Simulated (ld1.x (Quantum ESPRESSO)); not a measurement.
**Rubidium: generating and testing a PAW potential**

Aim: build the potential from the settings below, then test how well it stands in for the atom: other configurations, scattering, ghost states and the plane-wave cutoff that it needs.

The numbers are computed with ld1.x (Quantum ESPRESSO) 7.5 (LDA (PW92), scalar-relativistic, spin-unpolarised reference atom).

### 1 The atom and the settings

Typed settings, in words:

```json
{
 "element": "rubidium (Rb, Z = 37)",
 "type": "PAW",
 "frozen core": "[Ar] 3d10",
 "valence charge": "9",
 "reference configuration": "4s2 4p6 4d0 5s0.5 5p0 (charge +0.5)",
 "partial waves": "4s (bound): rcut 1.90, rcutus 2.25 bohr; 5s (bound): rcut 1.90, rcutus 2.25 bohr; 4p (bound): rcut 2.30, rcutus 2.65 bohr; 5p (bound, empty): rcut 2.30, rcutus 2.65 bohr; 4d (bound, empty): rcut 3.95, rcutus 4.55 bohr; 4d channel at 1.25 Ry: rcut 3.95, rcutus 4.55 bohr",
 "local potential": "all-electron potential smoothed inside 1.80 bohr (lloc = -1)",
 "core correction": "not asked for",
 "augmentation charge": "BESSEL, radius 2.00 bohr"
}
```

An earlier all-electron run gives the scale for the radii.

All-electron outer shells of the reference configuration (LDA (PW92), scalar-relativistic, ld1.x):

| shell | level (eV) | outermost node (bohr) | outermost maximum (bohr) |
| --- | --- | --- | --- |
| 3p | -227.25 | 0.19 | 0.44 |
| 3d | -106.94 | – | 0.39 |
| 4s | -34.69 | 0.62 | 1.25 |
| 4p | -18.73 | 0.64 | 1.42 |
| 5s | -4.29 | 1.78 | 3.96 |
| 5p | -2.32 | 2.17 | 5.41 |
| 4d | -1.77 | 0.70 | 3.28 |

### 2 The generation run

Rb.in reads:

```
 &input
   title='Rb', zed=37., rel=1, dft='PW', iswitch=3,
   config='[Kr] 4d0 5s0.5 5p0',
   nld=3, rlderiv=4.95, eminld=-5.0, emaxld=5.0, deld=0.02
 /
 &inputp
   pseudotype=3, lpaw=.true., tm=.true., lloc=-1, rcloc=1.80,
   nlcc=.false.,
   which_augfun='BESSEL', rmatch_augfun=2.00,
   file_pseudopw='Rb.UPF', file_wfcaegen='ae.wfc', file_wfcncgen='nc.wfc', file_beta='beta', file_chi='chi', file_wfcusgen='us.wfc'
 /
6
4S  1  0   2.00   0.00  1.90  2.25  0.0
5S  2  0   0.50   0.00  1.90  2.25  0.0
4P  2  1   6.00   0.00  2.30  2.65  0.0
5P  3  1   0.00   0.00  2.30  2.65  0.0
4D  3  2   0.00   0.00  3.95  4.55  0.0
4D  3  2   0.00   1.25  3.95  4.55  0.0
 &test
   configts(1)='4s2 4p6 4d0 5s0.5 5p0'
 /
```

On the command line:

```bash
$ ld1.x < Rb.in > Rb.out
```

What the program wrote to Rb.out (without the banner and most projector matrices):

```text
     Program LD1 v.7.5
     --------------------------- All-electron run ----------------------------

     Rb
     scalar relativistic calculation

     atomic number is 37.00
     dft =PW   lsd =0 sic =0 latt =0  beta=0.20 tr2=1.0E-14
     Exchange-correlation= PW
                           (   1   4   0   0   0   0   0)
     mesh =1219 r(mesh) = 100.89517 a.u. xmin = -7.00 dx = 0.01250
     1 Ry =  13.60569312 eV, c = 137.03599908

     n l     nl                  e(Ry)          e(Ha)          e(eV)
     1 0     1S 1( 2.00)     -1103.4220      -551.7110    -15012.8206
     2 0     2S 1( 2.00)      -147.6007       -73.8004     -2008.2101
     2 1     2P 1( 6.00)      -130.9877       -65.4938     -1782.1778
     3 0     3S 1( 2.00)       -22.0298       -11.0149      -299.7306
     3 1     3P 1( 6.00)       -16.7026        -8.3513      -227.2509
     4 0     4S 1( 2.00)        -2.5498        -1.2749       -34.6917
     4 1     4P 1( 6.00)        -1.3769        -0.6884       -18.7337
     3 2     3D 1(10.00)        -7.8603        -3.9302      -106.9450
     4 2     4D 1( 0.00)        -0.1301        -0.0651        -1.7705
     5 0     5S 1( 0.50)        -0.3152        -0.1576        -4.2886
     5 1     5P 1( 0.00)        -0.1706        -0.0853        -2.3209

     final scf error:  3.2E-15 reached in  29 iterations

     Etot =   -5955.169869 Ry,   -2977.584934 Ha,  -81024.213730 eV

     Ekin =    6097.081821 Ry,    3048.540910 Ha,   82955.024202 eV
     Encl =  -14352.118783 Ry,   -7176.059391 Ha, -195270.523824 eV
     Eh   =    2493.882626 Ry,    1246.941313 Ha,   33931.001691 eV
     Exc  =    -194.015533 Ry,     -97.007766 Ha,   -2639.715799 eV

     normalization and overlap integrals

     s(1S/1S) =  1.000000  <r> =   0.0403  <r2> =    0.0022  r(max) =   0.0264
     s(2S/2S) =  1.000000  <r> =   0.1781  <r2> =    0.0374  r(max) =   0.1498
     s(2P/2P) =  1.000000  <r> =   0.1552  <r2> =    0.0295  r(max) =   0.1196
     s(3S/3S) =  1.000000  <r> =   0.5116  <r2> =    0.3008  r(max) =   0.4500
     s(3P/3P) =  1.000000  <r> =   0.5195  <r2> =    0.3156  r(max) =   0.4444
     s(4S/4S) =  1.000000  <r> =   1.4521  <r2> =    2.4083  r(max) =   1.2543
     s(4P/4P) =  1.000000  <r> =   1.7227  <r2> =    3.4502  r(max) =   1.4213
     s(3D/3D) =  1.000000  <r> =   0.5257  <r2> =    0.3388  r(max) =   0.3922
     s(4D/4D) =  1.000000  <r> =   4.9137  <r2> =   30.6010  r(max) =   3.2841
     s(5S/5S) =  1.000000  <r> =   4.6942  <r2> =   25.1010  r(max) =   3.9613
     s(5P/5P) =  1.000000  <r> =   6.3226  <r2> =   45.5068  r(max) =   5.4145

     ------------------------ End of All-electron run ------------------------

     --------------------- Generating PAW atomic setup --------------------

      Generating local potential from pseudized AE potential:
      Matching radius rcloc =   1.8000

      Local pseudo, rcloc= 1.802 Estimated cut-off energy=     7.52 Ry

      Computing core charge for PAW:

       r > 0.93 : true rho core
       r < 0.93 : rho core = a sin(br)/r    a=  13.96  b=   2.91

      Integrated core pseudo-charge :   5.75
      Wfc-us  4S rcutus= 2.257  Estimated cut-off energy=    10.53 Ry
      Wfc-us  5S rcutus= 2.257  Estimated cut-off energy=    21.15 Ry
      Wfc-us  4P rcutus= 2.622  Estimated cut-off energy=    12.15 Ry
      Wfc-us  5P rcutus= 2.622  Estimated cut-off energy=    22.25 Ry
      Wfc-us  4D rcutus= 4.545  Estimated cut-off energy=     5.43 Ry
      Wfc-us  4D rcutus= 4.545  Estimated cut-off energy=     6.18 Ry

     Required augmentation: BESSEL   radius:    2.000000
     Suggested rho cutoff for augmentation:  24.41 Ry

     Estimated PAW energy = -232.501195 Ryd

     The PAW screened D coefficients
     4.43444     1.95220     0.00000     0.00000     0.00000     0.00000
     1.95220     0.77610     0.00000     0.00000     0.00000     0.00000
     0.00000     0.00000     0.14978     0.31120     0.00000     0.00000
     0.00000     0.00000     0.31120     0.11918     0.00000     0.00000
     0.00000     0.00000     0.00000     0.00000    -0.04720     0.01245
     0.00000     0.00000     0.00000     0.00000     0.01245     0.19373

     The PAW descreened D coefficients (US)
     2.18050     0.62644     0.00000     0.00000     0.00000     0.00000
     0.62644     0.12869     0.00000     0.00000     0.00000     0.00000
     0.00000     0.00000     1.60607     0.00661     0.00000     0.00000
     0.00000     0.00000     0.00661    -0.18765     0.00000     0.00000
     0.00000     0.00000     0.00000     0.00000     1.33295     1.55957
     0.00000     0.00000     0.00000     0.00000     1.55957     0.87730

     ------------------- End of pseudopotential generation -------------------

     [... the all-electron block is printed once more ...]


     Computing logarithmic derivative in   4.93006
     Computing logarithmic derivative in   4.93006
     Computing the partial wave expansion
     R is outside the sphere for l=    0 j= 0.00
     R is outside the sphere for l=    0 j= 0.00
     R is outside the sphere for l=    1 j= 0.00
     R is outside the sphere for l=    1 j= 0.00
     R is outside the sphere for l=    2 j= 0.00
     R is outside the sphere for l=    2 j= 0.00

     ---------------------- Testing the pseudopotential ----------------------

     Rb
     scalar relativistic calculation

     atomic number is 37.00   valence charge is  9.00
     dft = SLA  PW   NOGX NOGC   lsd =0 sic =0 latt =0  beta=0.20 tr2=1.0E-14
     mesh =1219 r(mesh) = 100.89517 xmin = -7.00 dx = 0.01250

     n l     nl             e AE (Ry)        e PS (Ry)    De AE-PS (Ry)
     1 0     4S   1( 2.00)       -2.54979       -2.54978       -0.00001
     2 1     4P   1( 6.00)       -1.37690       -1.37689       -0.00001
     3 2     4D   1( 0.00)       -0.13013       -0.13013       -0.00000
     2 0     5S   1( 0.50)       -0.31521       -0.31520       -0.00000
     3 1     5P   1( 0.00)       -0.17059       -0.17058       -0.00000

     eps = 5.2E-15  iter =  4

     Etot =   -5955.169869 Ry,   -2977.584934 Ha,  -81024.213730 eV
     Etotps =  -232.501194 Ry,    -116.250597 Ha,   -3163.339900 eV

     Ekin =      76.499003 Ry,      38.249502 Ha,    1040.821959 eV
     Encl =    -151.954310 Ry,     -75.977155 Ha,   -2067.443715 eV
     Ehrt =      36.969665 Ry,      18.484832 Ha,     502.997915 eV
     Ecxc =    -194.015552 Ry,     -97.007776 Ha,   -2639.716059 eV

     ---------------------- End of pseudopotential test ----------------------
```

Wall time 1.9 s (1 thread of Neoverse-V2, shared host). This counts the later configuration tests of the new file too.

Partial waves on a coarse radial grid (AE all-electron, PS pseudo):

```csv
r (bohr),4s AE,4s PS,5s AE,5s PS
0.228,-0.0905,0.3558,0.0271,-0.1869
0.455,-0.4205,0.6640,0.1156,-0.3307
0.682,0.1858,0.8896,-0.0663,-0.4039
0.910,0.7032,1.0130,-0.2045,-0.3991
1.138,0.9234,1.0325,-0.2334,-0.3295
1.365,0.9307,0.9661,-0.1818,-0.2211
1.592,0.8304,0.8433,-0.0879,-0.0990
1.820,0.6913,0.6960,0.0213,0.0202
2.047,0.5521,0.5529,0.1282,0.1284
2.275,0.4282,0.4282,0.2251,0.2251
2.502,0.3260,0.3260,0.3071,0.3071
2.730,0.2444,0.2444,0.3740,0.3740
2.958,0.1812,0.1812,0.4258,0.4258
3.185,0.1334,0.1334,0.4639,0.4639
3.412,0.0976,0.0976,0.4900,0.4900
3.640,0.0710,0.0710,0.5060,0.5060
3.868,0.0514,0.0514,0.5133,0.5133
4.095,0.0371,0.0371,0.5134,0.5134
4.322,0.0267,0.0267,0.5077,0.5077
4.550,0.0192,0.0192,0.4971,0.4971
4.778,0.0138,0.0138,0.4828,0.4828
5.005,0.0099,0.0099,0.4655,0.4655
5.232,0.0070,0.0070,0.4461,0.4461
5.460,0.0050,0.0050,0.4250,0.4250
5.688,0.0036,0.0036,0.4028,0.4028
5.915,0.0025,0.0025,0.3801,0.3801
```

[end of part 1 of 2]
